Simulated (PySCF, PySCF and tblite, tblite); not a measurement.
# C₇H₈O: a scan of ring puckering, part 2 of 4

PySCF and tblite. Atoms count from 0. The steps go on from the part before.

## 9. Shieldings, coordinate held at 7.5: PBE0/pcSseg-1

What the job is given:

```
{"job": {"kind": "nmr", "xc": "PBE0", "basis": "pcSseg-1", "every": 1, "pop": false}, "charge": 0, "multiplicity": 1}
C     -3.074883    -0.572614     0.570765
C     -1.811415    -0.572056     0.160166
C     -0.776259     0.237630     0.763432
C      0.478049     0.277389     0.329633
C      1.714183     1.005909     0.796901
C      2.497954     0.160438    -0.192606
O      3.662100    -0.018971    -0.391386
C      1.224393    -0.416888    -0.786252
H     -3.400948     0.045455     1.390986
H     -3.827016    -1.184717     0.104643
H     -1.506371    -1.198024    -0.667497
H     -1.063901     0.838508     1.616565
H      1.993044     0.892195     1.844632
H      1.730392     2.069440     0.555782
H      1.005488    -0.030157    -1.782417
H      1.173460    -1.505206    -0.823552
```

Standard output:

```text
coarse grid: 13648 points
cycle   1  E = -346.0726137602  dE =  1.358e+00  |g| = 7.895e-01  |ddm| = 3.809e+00
cycle   2  E = -345.7032027986  dE =  3.694e-01  |g| = 1.602e+00  |ddm| = 2.363e+00
cycle   3  E = -346.1956329970  dE = -4.924e-01  |g| = 1.908e-01  |ddm| = 1.782e+00
cycle   4  E = -346.2041253404  dE = -8.492e-03  |g| = 5.675e-02  |ddm| = 2.253e-01
cycle   5  E = -346.2047003249  dE = -5.750e-04  |g| = 3.052e-02  |ddm| = 7.248e-02
cycle   6  E = -346.2049279157  dE = -2.276e-04  |g| = 4.633e-03  |ddm| = 2.678e-02
cycle   7  E = -346.2049327108  dE = -4.795e-06  |g| = 1.381e-03  |ddm| = 4.785e-03
final grid: 132640 points
cycle   8  E = -346.2642891371  dE = -2.178e-05  |g| = 1.274e-02  |ddm| = 4.260e-02
cycle   9  E = -346.2642065895  dE =  8.255e-05  |g| = 2.457e-02  |ddm| = 2.992e-02
cycle  10  E = -346.2643209163  dE = -1.143e-04  |g| = 2.675e-03  |ddm| = 2.088e-02
cycle  11  E = -346.2643225368  dE = -1.621e-06  |g| = 4.025e-04  |ddm| = 2.340e-03
cycle  12  E = -346.2643225700  dE = -3.316e-08  |g| = 1.943e-04  |ddm| = 5.390e-04
cycle  13  E = -346.2643225797  dE = -9.770e-09  |g| = 2.390e-05  |ddm| = 2.077e-04
cycle  14  E = -346.2643225798  dE = -1.116e-10  |g| = 1.056e-05  |ddm| = 3.889e-05
converged SCF energy = -346.2643225798

GIAO shielding tensors (ppm)
atom      isotropic    diamagn.    paramagn.     s11        s22        s33       span
  0 C       63.494     252.514    -189.019    -42.020     70.932    161.571    203.592
  1 C       44.811     255.583    -210.772    -72.518     48.443    158.508    231.025
  2 C       53.687     253.310    -199.623    -47.074     63.266    144.868    191.942
  3 C       49.363     259.438    -210.076    -46.496     30.259    164.324    210.820
  4 C      130.979     251.346    -120.367     99.379    141.421    152.138     52.759
  5 C      -22.115     257.107    -279.222   -111.172    -56.650    101.477    212.649
  6 O     -331.893     392.997    -724.890   -897.958   -423.837    326.116   1224.074
  7 C      133.277     248.564    -115.286    107.896    140.341    151.595     43.699
  8 H       26.204      30.516      -4.312     23.343     25.483     29.786      6.443
  9 H       26.251      28.698      -2.447     23.849     25.384     29.520      5.670
 10 H       25.063      33.225      -8.161     22.061     23.641     29.488      7.428
 11 H       25.126      33.467      -8.341     22.753     23.780     28.846      6.093
 12 H       28.149      28.980      -0.831     24.412     27.618     32.418      8.006
 13 H       27.864      28.848      -0.984     25.001     26.829     31.761      6.760
 14 H       27.970      29.501      -1.531     25.168     26.983     31.760      6.592
 15 H       28.120      29.790      -1.671     24.236     28.051     32.072      7.836
```

Run time: 17 s. Hardware: 1 thread of Arm Neoverse V2, shared host; peak memory 0.83 GiB.

In short: HOMO -6.75 eV, LUMO -1.32 eV; dipole 2.54 D.

## 10. Shieldings, coordinate held at 36.5: PBE0/pcSseg-1

What the job is given:

```
{"job": {"kind": "nmr", "xc": "PBE0", "basis": "pcSseg-1", "every": 1, "pop": false}, "charge": 0, "multiplicity": 1}
C     -2.953566    -0.755687     0.707909
C     -1.741884    -0.617683     0.178184
C     -0.722992     0.234494     0.745053
C      0.466927     0.447376     0.191797
C      1.718313     1.165824     0.635571
C      2.266241    -0.142155     0.095747
O      2.989690    -0.977126     0.554020
C      1.227928    -0.160391    -0.998191
H     -3.241501    -0.224062     1.600166
H     -3.697190    -1.398965     0.270772
H     -1.474414    -1.155447    -0.721126
H     -0.972552     0.744059     1.667452
H      1.856386     1.388706     1.691911
H      1.955693     2.030225     0.023659
H      1.393469     0.560171    -1.791475
H      0.921690    -1.123596    -1.398855
```

Standard output:

```text
coarse grid: 13648 points
cycle   1  E = -346.0550263564  dE =  1.424e+00  |g| = 7.957e-01  |ddm| = 3.769e+00
cycle   2  E = -345.6698350869  dE =  3.852e-01  |g| = 1.629e+00  |ddm| = 2.261e+00
cycle   3  E = -346.1790372032  dE = -5.092e-01  |g| = 1.825e-01  |ddm| = 1.694e+00
cycle   4  E = -346.1867884616  dE = -7.751e-03  |g| = 5.575e-02  |ddm| = 2.134e-01
cycle   5  E = -346.1873959209  dE = -6.075e-04  |g| = 2.555e-02  |ddm| = 7.060e-02
cycle   6  E = -346.1875494421  dE = -1.535e-04  |g| = 5.565e-03  |ddm| = 2.536e-02
cycle   7  E = -346.1875569700  dE = -7.528e-06  |g| = 1.531e-03  |ddm| = 6.091e-03
final grid: 132640 points
cycle   8  E = -346.2468957354  dE = -2.175e-05  |g| = 1.345e-02  |ddm| = 4.323e-02
cycle   9  E = -346.2468045425  dE =  9.119e-05  |g| = 2.581e-02  |ddm| = 2.994e-02
cycle  10  E = -346.2469314410  dE = -1.269e-04  |g| = 2.684e-03  |ddm| = 2.053e-02
cycle  11  E = -346.2469330505  dE = -1.609e-06  |g| = 4.342e-04  |ddm| = 2.455e-03
cycle  12  E = -346.2469330912  dE = -4.069e-08  |g| = 2.063e-04  |ddm| = 6.107e-04
cycle  13  E = -346.2469331019  dE = -1.075e-08  |g| = 3.055e-05  |ddm| = 2.293e-04
cycle  14  E = -346.2469331021  dE = -2.015e-10  |g| = 1.156e-05  |ddm| = 4.686e-05
converged SCF energy = -346.2469331021

GIAO shielding tensors (ppm)
atom      isotropic    diamagn.    paramagn.     s11        s22        s33       span
  0 C       61.052     252.915    -191.863    -46.103     67.723    161.536    207.639
  1 C       43.647     255.721    -212.074    -72.630     47.099    156.471    229.101
  2 C       53.766     253.540    -199.773    -42.000     57.125    146.174    188.174
  3 C       57.879     260.378    -202.499    -32.739     41.268    165.107    197.846
  4 C      130.244     254.395    -124.151     93.953    136.680    160.098     66.145
  5 C        6.493     253.228    -246.735    -89.880      7.355    102.004    191.884
  6 O     -213.021     395.392    -608.413   -685.050   -322.119    368.106   1053.156
  7 C      132.132     250.434    -118.302    100.636    137.640    158.119     57.483
  8 H       26.086      30.642      -4.556     22.983     25.408     29.868      6.884
  9 H       26.155      28.837      -2.682     23.618     25.337     29.511      5.893
 10 H       24.993      33.417      -8.424     21.840     23.418     29.721      7.881
 11 H       25.034      33.514      -8.480     22.731     23.365     29.006      6.275
 12 H       28.937      30.985      -2.048     25.175     27.251     34.384      9.209
 13 H       27.860      29.912      -2.053     24.971     27.604     31.003      6.032
 14 H       28.038      29.960      -1.922     25.096     27.828     31.191      6.095
 15 H       28.700      31.407      -2.707     24.443     27.944     33.712      9.269
```

It took 17 s on 1 thread of Arm Neoverse V2, shared host; peak memory 0.83 GiB.

This run: HOMO -6.88 eV, LUMO -1.61 eV; dipole 3.06 D.

## 11. Shieldings, coordinate held at -29.5: PBE0/pcSseg-1

What the job is given:

```
{"job": {"kind": "nmr", "xc": "PBE0", "basis": "pcSseg-1", "every": 1, "pop": false}, "charge": 0, "multiplicity": 1}
C     -3.090214    -0.353894     0.375456
C     -1.803518    -0.481022     0.068277
C     -0.751981     0.258702     0.729253
C      0.542025     0.094525     0.483373
C      1.794922     0.796658     0.951890
C      2.209119     0.533460    -0.484732
O      2.761246     1.187743    -1.316975
C      1.347714    -0.711371    -0.532706
H     -3.420128     0.317865     1.151095
H     -3.855937    -0.914578    -0.131837
H     -1.492666    -1.165162    -0.709555
H     -1.059286     0.975981     1.479747
H      2.360984     0.207551     1.669619
H      1.731238     1.830808     1.287167
H      0.895890    -0.982376    -1.484824
H      1.822830    -1.579148    -0.082655
```

Standard output:

```text
coarse grid: 13648 points
cycle   1  E = -346.0618889510  dE =  1.394e+00  |g| = 7.928e-01  |ddm| = 3.773e+00
cycle   2  E = -345.6851233622  dE =  3.768e-01  |g| = 1.616e+00  |ddm| = 2.203e+00
cycle   3  E = -346.1855395924  dE = -5.004e-01  |g| = 1.856e-01  |ddm| = 1.646e+00
cycle   4  E = -346.1935569265  dE = -8.017e-03  |g| = 5.697e-02  |ddm| = 2.190e-01
cycle   5  E = -346.1941644836  dE = -6.076e-04  |g| = 2.840e-02  |ddm| = 7.368e-02
cycle   6  E = -346.1943576671  dE = -1.932e-04  |g| = 5.077e-03  |ddm| = 2.642e-02
cycle   7  E = -346.1943637185  dE = -6.051e-06  |g| = 1.442e-03  |ddm| = 5.502e-03
final grid: 132640 points
cycle   8  E = -346.2550148663  dE = -2.031e-05  |g| = 1.349e-02  |ddm| = 3.921e-02
cycle   9  E = -346.2549239997  dE =  9.087e-05  |g| = 2.584e-02  |ddm| = 2.936e-02
cycle  10  E = -346.2550505869  dE = -1.266e-04  |g| = 2.810e-03  |ddm| = 2.025e-02
cycle  11  E = -346.2550523845  dE = -1.798e-06  |g| = 4.415e-04  |ddm| = 2.563e-03
cycle  12  E = -346.2550524267  dE = -4.223e-08  |g| = 1.934e-04  |ddm| = 5.899e-04
cycle  13  E = -346.2550524362  dE = -9.459e-09  |g| = 2.847e-05  |ddm| = 2.134e-04
cycle  14  E = -346.2550524363  dE = -1.705e-10  |g| = 1.155e-05  |ddm| = 4.764e-05
converged SCF energy = -346.2550524363

GIAO shielding tensors (ppm)
atom      isotropic    diamagn.    paramagn.     s11        s22        s33       span
  0 C       62.204     252.802    -190.598    -44.654     69.735    161.531    206.184
  1 C       44.098     255.694    -211.596    -72.547     47.831    157.009    229.556
  2 C       55.307     253.093    -197.786    -42.251     61.937    146.236    188.487
  3 C       55.029     261.478    -206.449    -37.012     36.646    165.452    202.464
  4 C      130.670     253.334    -122.664     93.374    139.586    159.050     65.676
  5 C       -4.073     253.745    -257.818    -98.318    -14.110    100.211    198.529
  6 O     -247.368     395.096    -642.464   -739.719   -361.932    359.546   1099.264
  7 C      133.047     249.728    -116.681    101.987    139.455    157.698     55.711
  8 H       26.130      30.629      -4.499     23.103     25.434     29.853      6.751
  9 H       26.207      28.806      -2.599     23.696     25.362     29.562      5.866
 10 H       25.023      33.319      -8.296     21.932     23.480     29.656      7.724
 11 H       25.086      33.484      -8.398     22.832     23.490     28.935      6.103
 12 H       27.798      29.427      -1.629     25.322     26.940     31.132      5.810
 13 H       28.782      30.662      -1.880     24.864     27.556     33.926      9.062
 14 H       28.593      31.186      -2.593     24.248     28.217     33.315      9.066
 15 H       27.992      29.552      -1.560     25.444     27.201     31.331      5.887
```

Run time: 17 s. Hardware: 1 thread of Arm Neoverse V2, shared host; peak memory 0.83 GiB.

This run: HOMO -6.84 eV, LUMO -1.47 eV; dipole 2.89 D.

## 12. Shieldings, coordinate held at -15: PBE0/pcSseg-1

What the job is given:

```
{"job": {"kind": "nmr", "xc": "PBE0", "basis": "pcSseg-1", "every": 1, "pop": false}, "charge": 0, "multiplicity": 1}
C     -3.102006    -0.450802     0.463337
C     -1.825958    -0.504641     0.097710
C     -0.778620     0.257224     0.741409
C      0.505808     0.172736     0.417425
C      1.747282     0.889890     0.890438
C      2.393623     0.412476    -0.398920
O      3.339491     0.767374    -1.035264
C      1.282030    -0.595640    -0.630927
H     -3.428709     0.174095     1.278084
H     -3.863113    -1.027792    -0.032042
H     -1.519302    -1.143275    -0.719531
H     -1.083373     0.930708     1.532136
H      2.200224     0.434699     1.771617
H      1.691462     1.967211     1.044523
H      0.876964    -0.656515    -1.640476
H      1.562454    -1.597404    -0.304756
```

Standard output:

```text
coarse grid: 13648 points
cycle   1  E = -346.0706308859  dE =  1.365e+00  |g| = 7.902e-01  |ddm| = 3.790e+00
cycle   2  E = -345.6998532195  dE =  3.708e-01  |g| = 1.605e+00  |ddm| = 2.280e+00
cycle   3  E = -346.1938900195  dE = -4.940e-01  |g| = 1.899e-01  |ddm| = 1.714e+00
cycle   4  E = -346.2022993844  dE = -8.409e-03  |g| = 5.693e-02  |ddm| = 2.244e-01
cycle   5  E = -346.2028839964  dE = -5.846e-04  |g| = 3.017e-02  |ddm| = 7.344e-02
cycle   6  E = -346.2031052664  dE = -2.213e-04  |g| = 4.702e-03  |ddm| = 2.669e-02
cycle   7  E = -346.2031102510  dE = -4.985e-06  |g| = 1.390e-03  |ddm| = 4.936e-03
final grid: 132640 points
cycle   8  E = -346.2628780695  dE = -2.003e-05  |g| = 1.309e-02  |ddm| = 4.131e-02
cycle   9  E = -346.2627915998  dE =  8.647e-05  |g| = 2.517e-02  |ddm| = 2.949e-02
cycle  10  E = -346.2629115342  dE = -1.199e-04  |g| = 2.755e-03  |ddm| = 2.052e-02
cycle  11  E = -346.2629132556  dE = -1.721e-06  |g| = 4.207e-04  |ddm| = 2.425e-03
cycle  12  E = -346.2629132929  dE = -3.734e-08  |g| = 1.897e-04  |ddm| = 5.546e-04
cycle  13  E = -346.2629133022  dE = -9.278e-09  |g| = 2.401e-05  |ddm| = 2.092e-04
cycle  14  E = -346.2629133023  dE = -1.141e-10  |g| = 1.089e-05  |ddm| = 3.996e-05
converged SCF energy = -346.2629133023

GIAO shielding tensors (ppm)
atom      isotropic    diamagn.    paramagn.     s11        s22        s33       span
  0 C       63.354     252.564    -189.210    -42.558     71.033    161.588    204.145
  1 C       44.712     255.575    -210.863    -72.465     48.392    158.209    230.674
  2 C       54.692     252.975    -198.283    -45.183     63.894    145.363    190.546
  3 C       50.507     260.480    -209.973    -44.237     31.073    164.685    208.922
  4 C      131.010     251.603    -120.592     97.312    141.336    154.384     57.072
  5 C      -18.642     256.040    -274.682   -108.552    -47.752    100.377    208.929
  6 O     -311.872     393.508    -705.381   -859.490   -411.131    335.004   1194.494
  7 C      133.401     248.597    -115.196    106.229    140.254    153.719     47.490
  8 H       26.192      30.536      -4.345     23.290     25.478     29.807      6.518
  9 H       26.250      28.725      -2.475     23.816     25.388     29.547      5.731
 10 H       25.052      33.221      -8.169     22.036     23.597     29.524      7.489
 11 H       25.126      33.420      -8.294     22.813     23.707     28.859      6.047
 12 H       27.799      28.752      -0.953     25.573     26.302     31.522      5.949
 13 H       28.365      29.594      -1.229     24.414     27.793     32.888      8.474
 14 H       28.273      30.370      -2.097     24.057     28.340     32.421      8.364
 15 H       27.963      29.201      -1.238     25.829     26.419     31.642      5.813
```

Wall time 17 s (1 thread of Arm Neoverse V2, shared host); peak memory 0.83 GiB.

This run: HOMO -6.77 eV, LUMO -1.33 eV; dipole 2.62 D.

## 13. Shieldings, coordinate held at 0: PBE0/pcSseg-1

What the job is given:

```
{"job": {"kind": "nmr", "xc": "PBE0", "basis": "pcSseg-1", "every": 1, "pop": false}, "charge": 0, "multiplicity": 1}
C     -3.085063    -0.537172     0.539574
C     -1.819535    -0.544239     0.135275
C     -0.781331     0.249769     0.753984
C      0.486213     0.245530     0.358145
C      1.722521     0.971202     0.829509
C      2.486608     0.244860    -0.264523
O      3.627363     0.244213    -0.619522
C      1.237007    -0.480889    -0.732575
H     -3.406384     0.074109     1.366874
H     -3.841052    -1.136766     0.063187
H     -1.515076    -1.164097    -0.697369
H     -1.078822     0.876318     1.585075
H      2.055713     0.739180     1.841746
H      1.707030     2.056388     0.721005
H      0.937526    -0.244017    -1.754048
H      1.285554    -1.566056    -0.636540
```

Standard output:

```text
coarse grid: 13648 points
cycle   1  E = -346.0727743041  dE =  1.356e+00  |g| = 7.886e-01  |ddm| = 3.820e+00
cycle   2  E = -345.7049604504  dE =  3.678e-01  |g| = 1.599e+00  |ddm| = 2.406e+00
cycle   3  E = -346.1954930945  dE = -4.905e-01  |g| = 1.911e-01  |ddm| = 1.817e+00
cycle   4  E = -346.2040124427  dE = -8.519e-03  |g| = 5.659e-02  |ddm| = 2.256e-01
cycle   5  E = -346.2045815038  dE = -5.691e-04  |g| = 3.063e-02  |ddm| = 7.209e-02
cycle   6  E = -346.2048112097  dE = -2.297e-04  |g| = 4.604e-03  |ddm| = 2.683e-02
cycle   7  E = -346.2048159324  dE = -4.723e-06  |g| = 1.375e-03  |ddm| = 4.731e-03
final grid: 132640 points
cycle   8  E = -346.2647211446  dE = -1.742e-05  |g| = 1.344e-02  |ddm| = 4.186e-02
cycle   9  E = -346.2646268509  dE =  9.429e-05  |g| = 2.619e-02  |ddm| = 3.233e-02
cycle  10  E = -346.2647562024  dE = -1.294e-04  |g| = 2.663e-03  |ddm| = 2.260e-02
cycle  11  E = -346.2647578270  dE = -1.625e-06  |g| = 4.263e-04  |ddm| = 2.342e-03
cycle  12  E = -346.2647578666  dE = -3.963e-08  |g| = 1.821e-04  |ddm| = 5.445e-04
cycle  13  E = -346.2647578751  dE = -8.543e-09  |g| = 2.314e-05  |ddm| = 1.986e-04
cycle  14  E = -346.2647578752  dE = -1.056e-10  |g| = 1.075e-05  |ddm| = 3.980e-05
converged SCF energy = -346.2647578752

GIAO shielding tensors (ppm)
atom      isotropic    diamagn.    paramagn.     s11        s22        s33       span
  0 C       63.409     252.547    -189.138    -42.061     70.901    161.387    203.448
  1 C       44.773     255.579    -210.806    -72.678     48.403    158.594    231.272
  2 C       53.198     253.471    -200.273    -47.867     62.973    144.488    192.355
  3 C       49.045     259.164    -210.119    -47.237     30.150    164.221    211.458
  4 C      130.954     251.439    -120.484    100.222    141.356    151.285     51.063
  5 C      -23.237     257.291    -280.528   -112.049    -59.724    102.062    214.111
  6 O     -339.033     393.065    -732.098   -911.833   -428.310    323.043   1234.877
  7 C      133.252     248.823    -115.571    108.580    140.387    150.791     42.211
  8 H       26.202      30.513      -4.311     23.342     25.478     29.788      6.446
  9 H       26.241      28.694      -2.453     23.844     25.378     29.500      5.657
 10 H       25.064      33.218      -8.155     22.064     23.659     29.468      7.404
 11 H       25.128      33.505      -8.376     22.730     23.807     28.848      6.118
 12 H       27.974      28.728      -0.754     24.600     27.276     32.045      7.445
 13 H       27.974      28.942      -0.969     24.601     27.277     32.043      7.442
 14 H       28.021      29.762      -1.741     24.618     27.573     31.873      7.255
 15 H       28.023      29.512      -1.489     24.619     27.571     31.879      7.260
```

Wall time 17 s (1 thread of Arm Neoverse V2, shared host); peak memory 0.83 GiB.

Key values: HOMO -6.75 eV, LUMO -1.32 eV; dipole 2.52 D.

## 14. Shieldings, coordinate held at 15: PBE0/pcSseg-1

What the job is given:

```
{"job": {"kind": "nmr", "xc": "PBE0", "basis": "pcSseg-1", "every": 1, "pop": false}, "charge": 0, "multiplicity": 1}
C     -3.052946    -0.631120     0.619600
C     -1.809675    -0.568782     0.155342
C     -0.774569     0.247107     0.750507
C      0.467455     0.324193     0.288555
C      1.706975     1.047987     0.756492
C      2.483818     0.067553    -0.105222
O      3.617790    -0.305961    -0.123714
C      1.221043    -0.355405    -0.835129
H     -3.362480    -0.064540     1.482477
H     -3.803567    -1.247184     0.156067
H     -1.524218    -1.143715    -0.715100
H     -1.051819     0.819321     1.626512
H      1.930887     1.054799     1.822929
H      1.775865     2.068774     0.379470
H      1.109678     0.147839    -1.795644
H      1.077955    -1.425377    -0.982474
```

Standard output:

```text
coarse grid: 13648 points
cycle   1  E = -346.0702612553  dE =  1.364e+00  |g| = 7.895e-01  |ddm| = 3.791e+00
cycle   2  E = -345.7003161844  dE =  3.699e-01  |g| = 1.603e+00  |ddm| = 2.271e+00
cycle   3  E = -346.1933142739  dE = -4.930e-01  |g| = 1.897e-01  |ddm| = 1.706e+00
cycle   4  E = -346.2017040325  dE = -8.390e-03  |g| = 5.692e-02  |ddm| = 2.240e-01
cycle   5  E = -346.2022883858  dE = -5.844e-04  |g| = 3.018e-02  |ddm| = 7.338e-02
cycle   6  E = -346.2025099215  dE = -2.215e-04  |g| = 4.699e-03  |ddm| = 2.670e-02
cycle   7  E = -346.2025149032  dE = -4.982e-06  |g| = 1.386e-03  |ddm| = 4.935e-03
final grid: 132640 points
cycle   8  E = -346.2629187931  dE = -1.795e-05  |g| = 1.369e-02  |ddm| = 4.114e-02
cycle   9  E = -346.2628202978  dE =  9.850e-05  |g| = 2.673e-02  |ddm| = 3.125e-02
cycle  10  E = -346.2629551350  dE = -1.348e-04  |g| = 2.680e-03  |ddm| = 2.161e-02
cycle  11  E = -346.2629567868  dE = -1.652e-06  |g| = 4.321e-04  |ddm| = 2.401e-03
cycle  12  E = -346.2629568269  dE = -4.014e-08  |g| = 1.908e-04  |ddm| = 5.621e-04
cycle  13  E = -346.2629568363  dE = -9.360e-09  |g| = 2.448e-05  |ddm| = 2.112e-04
cycle  14  E = -346.2629568364  dE = -1.210e-10  |g| = 1.134e-05  |ddm| = 4.267e-05
converged SCF energy = -346.2629568364

GIAO shielding tensors (ppm)
atom      isotropic    diamagn.    paramagn.     s11        s22        s33       span
  0 C       63.278     252.570    -189.292    -42.637     70.953    161.518    204.156
  1 C       44.664     255.610    -210.945    -72.566     48.400    158.159    230.724
  2 C       54.744     252.980    -198.236    -45.132     63.983    145.381    190.512
  3 C       50.561     260.196    -209.636    -44.143     31.181    164.644    208.787
  4 C      130.874     251.277    -120.404     97.072    141.163    154.387     57.315
  5 C      -18.640     256.470    -275.109   -108.567    -47.805    100.454    209.021
  6 O     -311.973     393.132    -705.105   -859.794   -411.271    335.148   1194.942
  7 C      133.506     248.283    -114.777    106.424    140.443    153.652     47.228
  8 H       26.186      30.522      -4.336     23.280     25.483     29.794      6.514
  9 H       26.247      28.712      -2.465     23.811     25.377     29.553      5.742
 10 H       25.052      33.253      -8.201     22.033     23.599     29.524      7.490
 11 H       25.130      33.424      -8.294     22.828     23.696     28.867      6.039
 12 H       28.365      29.388      -1.024     24.417     27.790     32.887      8.470
 13 H       27.798      28.850      -1.052     25.585     26.281     31.526      5.941
 14 H       27.952      29.341      -1.389     25.802     26.434     31.621      5.819
 15 H       28.286      30.166      -1.880     24.084     28.347     32.427      8.343
```

Run time: 16 s. Hardware: 1 thread of Arm Neoverse V2, shared host; peak memory 0.83 GiB.

This run: HOMO -6.77 eV, LUMO -1.33 eV; dipole 2.62 D.

(Continued in part 3 of 4.)
